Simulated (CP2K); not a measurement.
# SiPH5SO (SMILES OP([SiH3])S): PM6

Aim: the energy difference between two shapes of SiPH5SO at PM6, from 2 runs. 

The calculation is run with CP2K 2026.2.

**1. Starting point**

The species is SiPH5SO (9 atoms), meant as a singlet with charge 0. As SMILES, `OP([SiH3])S`. Geometry: relaxed at GFN2-xTB. This is one conformer, not always the lowest.

Bond lengths: O1–P2 1.635 Å, P2–Si3 2.269 Å, P2–S4 2.119 Å, O1–H5 0.963 Å, Si3–H6 1.471 Å, Si3–H7 1.465 Å, Si3–H8 1.457 Å, S4–H9 1.331 Å. Some angles: O1–P2–Si3 101.3°, O1–P2–S4 102.7°, Si3–P2–S4 94.9°, P2–O1–H5 117.0°, P2–Si3–H6 110.5°, P2–Si3–H7 105.4°, P2–Si3–H8 106.7°, P2–S4–H9 95.2°, H6–Si3–H7 109.2°, H6–Si3–H8 111.6°.

**2. Energy and forces at PM6**

molecule.inp reads:

```
&GLOBAL
   PROJECT molecule
   RUN_TYPE ENERGY_FORCE
   PRINT_LEVEL MEDIUM
&END GLOBAL
&FORCE_EVAL
   METHOD Quickstep
   &DFT
      &QS
         METHOD PM6
         EPS_DEFAULT 1.0E-10
         &SE
            &COULOMB
               CUTOFF [angstrom] 50
               RC_RANGE [angstrom] 0
            &END COULOMB
            &EXCHANGE
               CUTOFF [angstrom] 50
               RC_RANGE [angstrom] 0
            &END EXCHANGE
         &END SE
      &END QS
      # cluster boundary conditions
      &POISSON
         PERIODIC NONE
         POISSON_SOLVER ANALYTIC
      &END POISSON
      &SCF
         SCF_GUESS ATOMIC
         EPS_SCF 1.0E-07
         MAX_SCF 150
         &DIAGONALIZATION
            ALGORITHM STANDARD
         &END DIAGONALIZATION
         &MIXING
            METHOD DIRECT_P_MIXING
            ALPHA 0.4
         &END MIXING
      &END SCF
      # extra output
      &PRINT
         &MOMENTS
            PERIODIC F
            REFERENCE COM
            MAX_MOMENT 1
         &END MOMENTS
         &MO ON
            ENERGIES T
            OCCUPATION_NUMBERS T
            NDIGITS 6
            &EACH
               QS_SCF 0
            &END EACH
            ADD_LAST NUMERIC
         &END MO
         &HIRSHFELD OFF
         &END HIRSHFELD
      &END PRINT
   &END DFT
   # atoms, cell and kinds
   &SUBSYS
      &CELL
         ABC 14.6 13.6 12.7
         PERIODIC NONE
      &END CELL
      &COORD
         O      7.320805     8.020080     4.984065
         P      6.858175     6.765450     5.924405
         Si     8.855125     6.063270     6.741805
         S      6.255525     7.724360     7.715935
         H      8.006605     8.598160     5.333525
         H      9.573705     7.180650     7.374165
         H      9.612355     5.601910     5.576215
         H      8.566295     5.001840     7.696775
         H      4.987645     7.886770     7.346115
      &END COORD
   &END SUBSYS
   &PRINT
      &FORCES ON
      &END FORCES
   &END PRINT
&END FORCE_EVAL
```

Run with:

```
$ OMP_NUM_THREADS=1 cp2k.psmp molecule.inp > molecule.out
```

What it wrote:

```text
CP2K| version string:                                       CP2K version 2026.2
[...]
 GLOBAL| Method name                                                        CP2K
[...]
 GLOBAL| Run type                                                   ENERGY_FORCE
[...]
                             - Atoms:                                          9
[...]
                             - Spherical basis functions:                     36
[...]
 Number of electrons:                                                         26
[...]
     1 P_Mix/Diag. 0.40E+00    0.0     0.87571530       -22.5659328402 -2.26E+01
[...]
    32 DIIS/Diag.  0.69E-07    0.0     0.00000007       -27.7470951930 -1.42E-14
  *** SCF run converged in    32 steps ***
  Core-core repulsion energy [eV]:                           1376.71458164683804
  Core Hamiltonian energy [eV]:                             -1201.24343445679301
  Two-electron integral energy [eV]:                        -1861.01601078318413
  Electronic energy [eV]:                                   -2131.75143984838496
  Total energy [eV]:                                         -755.03685820154703
  Atomic reference energy [eV]:                               747.93736865733342
  Heat of formation [kcal/mol]:                              -163.71813118776265
[...]
 SE_DIPOLE| Moment [Debye]         -1.53427742       0.20929341      -1.00486540
 SE_DIPOLE| Derivative [a.u.]       0.00000000       0.00000000       0.00000000
 ENERGY| Total FORCE_EVAL ( QS ) energy [hartree]            -27.747095193015319
 FORCES| Atomic forces [hartree/bohr]
 FORCES|   Atom     x               y               z               |f|
 FORCES|      1 -3.64816239E-03  3.05721486E-02 -3.60665894E-02   4.74211369E-02
 FORCES|      2  7.15523611E-02 -5.98283508E-02  6.22382347E-02   1.12128363E-01
 FORCES|      3 -7.96450456E-02  2.26733930E-02 -2.88724880E-02   8.76985552E-02
 FORCES|      4  1.01702664E-02 -4.74314197E-03 -1.88057260E-03   1.13784124E-02
 FORCES|      5  1.10705048E-02  1.50626859E-02  6.55782064E-04   1.87048291E-02
 FORCES|      6  2.81304651E-03  5.51583781E-03  2.73731492E-03   6.76982942E-03
 FORCES|      7  5.31085401E-03 -4.36303594E-03 -6.83765047E-03   9.69508725E-03
 FORCES|      8 -2.23459322E-04 -9.61960556E-03  7.25692549E-03   1.20519589E-02
 FORCES|      9 -1.74003656E-02  4.73006896E-03  7.69043216E-04   1.80482050E-02
 FORCES| Sum     6.10622664E-16 -2.77555756E-17 -2.70616862E-16
 FORCES| Total atomic force                                       6.68478792E-16
[...]
```

Run time: 1.2 s. Hardware: 1 thread of AMD EPYC 7R43 (Zen 3), shared host; peak memory 0.18 GiB.

**3. The distorted shape, same level**

molecule.inp reads:

```
&GLOBAL
  PROJECT_NAME molecule
  RUN_TYPE ENERGY_FORCE
  PRINT_LEVEL MEDIUM
&END GLOBAL
&FORCE_EVAL
  METHOD QS
  &DFT
    CHARGE 0
    MULTIPLICITY 1
    &QS
      METHOD PM6
      EPS_DEFAULT 1.0E-10
      &SE
        &COULOMB
          CUTOFF [angstrom] 50
          RC_RANGE [angstrom] 0
        &END COULOMB
        &EXCHANGE
          CUTOFF [angstrom] 50
          RC_RANGE [angstrom] 0
        &END EXCHANGE
      &END SE
    &END QS
    &POISSON
      PERIODIC NONE
      POISSON_SOLVER ANALYTIC
    &END POISSON
    &SCF
      SCF_GUESS ATOMIC
      EPS_SCF 1.0E-07
      MAX_SCF 150
      &DIAGONALIZATION
        ALGORITHM STANDARD
      &END DIAGONALIZATION
      &MIXING
        METHOD DIRECT_P_MIXING
        ALPHA 0.4
      &END MIXING
    &END SCF
    &PRINT
      &MOMENTS
        PERIODIC F
        REFERENCE COM
        MAX_MOMENT 1
      &END MOMENTS
      &MO ON
        ENERGIES T
        OCCUPATION_NUMBERS T
        NDIGITS 6
        &EACH
          QS_SCF 0
        &END EACH
        ADD_LAST NUMERIC
      &END MO
      &HIRSHFELD OFF
      &END HIRSHFELD
    &END PRINT
  &END DFT
  &SUBSYS
    &CELL
      ABC [angstrom] 14.7 13.6 12.6
      PERIODIC NONE
    &END CELL
    &COORD
      O      7.284998     8.017039     4.997004
      P      6.836678     6.905327     5.959854
      Si     8.984291     6.082912     6.723731
      S      6.208029     7.850922     7.602996
      H      8.116061     8.601260     5.299345
      H      9.698994     7.110977     7.188375
      H      9.653418     5.586780     5.264704
      H      8.698105     4.998740     7.587416
      H      5.001006     7.992230     7.111701
    &END COORD
  &END SUBSYS
  &PRINT
    &FORCES ON
    &END FORCES
  &END PRINT
&END FORCE_EVAL
```

Run with:

```
$ OMP_NUM_THREADS=1 cp2k.psmp -i molecule.inp -o molecule.out
```

What it wrote:

```text
CP2K| version string:                                       CP2K version 2026.2
[...]
 GLOBAL| Method name                                                        CP2K
[...]
 GLOBAL| Run type                                                   ENERGY_FORCE
[...]
                             - Atoms:                                          9
[...]
                             - Spherical basis functions:                     36
[...]
 Number of electrons:                                                         26
[...]
     1 P_Mix/Diag. 0.40E+00    0.0     0.84890543       -22.4813872815 -2.25E+01
[...]
    35 DIIS/Diag.  0.94E-07    0.0     0.00000009       -27.6746614584 -4.26E-14
  *** SCF run converged in    35 steps ***
  Core-core repulsion energy [eV]:                           1385.38672414882058
  Core Hamiltonian energy [eV]:                             -1202.14350079222731
  Two-electron integral energy [eV]:                        -1872.61811880056075
  Electronic energy [eV]:                                   -2138.45256019250746
  Total energy [eV]:                                         -753.06583604368711
  Atomic reference energy [eV]:                               747.93736865733342
  Heat of formation [kcal/mol]:                              -118.26527683747831
[...]
 SE_DIPOLE| Moment [Debye]         -2.05061669      -0.06882766      -0.91867856
 SE_DIPOLE| Derivative [a.u.]       0.00000000       0.00000000       0.00000000
 ENERGY| Total FORCE_EVAL ( QS ) energy [hartree]            -27.674661458360355
 FORCES| Atomic forces [hartree/bohr]
 FORCES|   Atom     x               y               z               |f|
 FORCES|      1  4.95307906E-02  1.04107335E-01 -7.33007860E-02   1.36618599E-01
 FORCES|      2  9.92769401E-02 -1.58768935E-01  7.35944251E-02   2.01195490E-01
 FORCES|      3 -1.14543922E-01 -2.70450760E-03 -1.12035088E-01   1.60248199E-01
 FORCES|      4  5.66044144E-03  1.64020463E-02  4.42153819E-02   4.74980812E-02
 FORCES|      5 -1.58311517E-02 -1.59927963E-03 -1.38717798E-02   2.11094607E-02
 FORCES|      6  2.82492446E-02  3.83508620E-02  2.18293541E-02   5.23958886E-02
 FORCES|      7 -1.70732822E-02  1.19336336E-02  4.13282965E-02   4.62810616E-02
 FORCES|      8  2.30543277E-04 -1.86632690E-02  1.73732613E-02   2.54990386E-02
 FORCES|      9 -3.54996042E-02  1.09421146E-02  8.66934937E-04   3.71578168E-02
 FORCES| Sum     5.55111512E-16 -4.99600361E-16 -1.11022302E-16
 FORCES| Total atomic force                                       7.55033286E-16
[...]
```

Run time: 1.5 s. Hardware: 1 thread of AMD EPYC 7R43 (Zen 3), shared host; peak memory 0.18 GiB.

**4. Summary of results**

At PM6:

```
                                                  quantity            value
                                 first shape: total energy     -27.74710 Eh
                                first shape: dipole moment           1.85 D
                                  first shape: HOMO energy         -9.27 eV
    first shape: heat of formation at this unrelaxed shape  -163.7 kcal/mol
                     first shape: largest force on an atom       5.766 eV/Å
                             distorted shape: total energy     -27.67466 Eh
                            distorted shape: dipole moment           2.25 D
                              distorted shape: HOMO energy         -8.76 eV
distorted shape: heat of formation at this unrelaxed shape  -118.3 kcal/mol
                 distorted shape: largest force on an atom      10.346 eV/Å
                    energy change with the atoms displaced         1.971 eV
```

With the atoms displaced the energy rises by 1.97 eV (190 kJ/mol). The first shape isn't relaxed at this level, so the change isn't measured from a minimum. The largest force (first shape) is 5.77 eV/Å: the shape isn't a stationary point for this species at this level.
